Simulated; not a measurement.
# Li2MnO2: the cost of one run

Program: an electronic-structure code. Level of theory: DFT PBE+U, scalar-relativistic, plane waves, PAW. These are calculated values, not measurements.

### 1 Starting point

The structure is trigonal, space group P-3m1 (No. 164). Conventional cell: a = 3.195 Å, b = 3.195 Å, c = 5.303 Å, α = 90.00°, β = 90.00°, γ = 120.00°. Li (site symmetry 3m) is surrounded by 4 O at 1.91 to 1.99 Å and 3 Li at 2.18 Å. Around Mn (site symmetry -3m) lie 6 O at 2.27 Å. O (site symmetry 3m) has 4 Li at 1.91 to 1.99 Å and 3 Mn at 2.27 Å as nearest neighbours.

Coordinates:

```cif
data_structure
_symmetry_space_group_name_H-M 'P 1'
_symmetry_Int_Tables_number 1
_cell_length_a 3.1950
_cell_length_b 3.1950
_cell_length_c 5.3030
_cell_angle_alpha 90.000
_cell_angle_beta 90.000
_cell_angle_gamma 120.000
_cell_volume 46.88
loop_
_atom_site_label
_atom_site_type_symbol
_atom_site_fract_x
_atom_site_fract_y
_atom_site_fract_z
_atom_site_occupancy
Li1 Li 0.66667 0.33333 0.39100 1
Li2 Li 0.33333 0.66667 0.60900 1
Mn1 Mn 0.00000 0.00000 0.00000 1
O1 O 0.33333 0.66667 0.24900 1
O2 O 0.66667 0.33333 0.75100 1
```

The structure comes from the Crystallography Open Database.

(A quick probe on a coarse mesh, which set the mesh and smearing, is not shown.)

### 3 Coarse relaxation

The input, input.yaml:

```yaml
crystal:
  lattice:
    - [3.1949994955, 0.0, 0.0]
    - [-1.5974997478, 2.7669507282, 0.0]
    - [0.0, 0.0, 5.303]
  atoms:
    - { symbol: Li, position: [0.6666666667, 0.3333333333, 0.391] }
    - { symbol: Li, position: [0.3333333333, 0.6666666667, 0.609] }
    - { symbol: Mn, position: [0.0, 0.0, 0.0], spin: 4.73 }
    - { symbol: O, position: [0.3333333333, 0.6666666667, 0.249] }
    - { symbol: O, position: [0.6666666667, 0.3333333333, 0.751] }
basis:
  ecutwfc: 420
kpoints:
  mp_grid: { grid: [9, 9, 4] }
hamiltonian:
  xc: pbe
  hubbard: { sites: [{ species: Mn, l: d, u_eff: 3.9 }] }
scf:
  occupations: { method: gaussian, width: 0.1 }
output:
  forces: true
  stress: true
  eigenvalues: true
  populations: true
magnetization:
  spin_polarized: true
relax:
  adjacent_minimum: "off"
  f_tol: 0.05
  max_steps: 80
  cell: { stress_tol: 0.5 }
```

Command:

```
> dft run input.yaml --threads 1 --pin off --max-ram 2560MiB --backend cpu --events-out ev --progress --plain --runs-dir out
```

Q: Estimate wall time and peak memory on 1 thread of Arm Neoverse V1, shared host.

About 44 s, with a peak of 0.42 GiB.
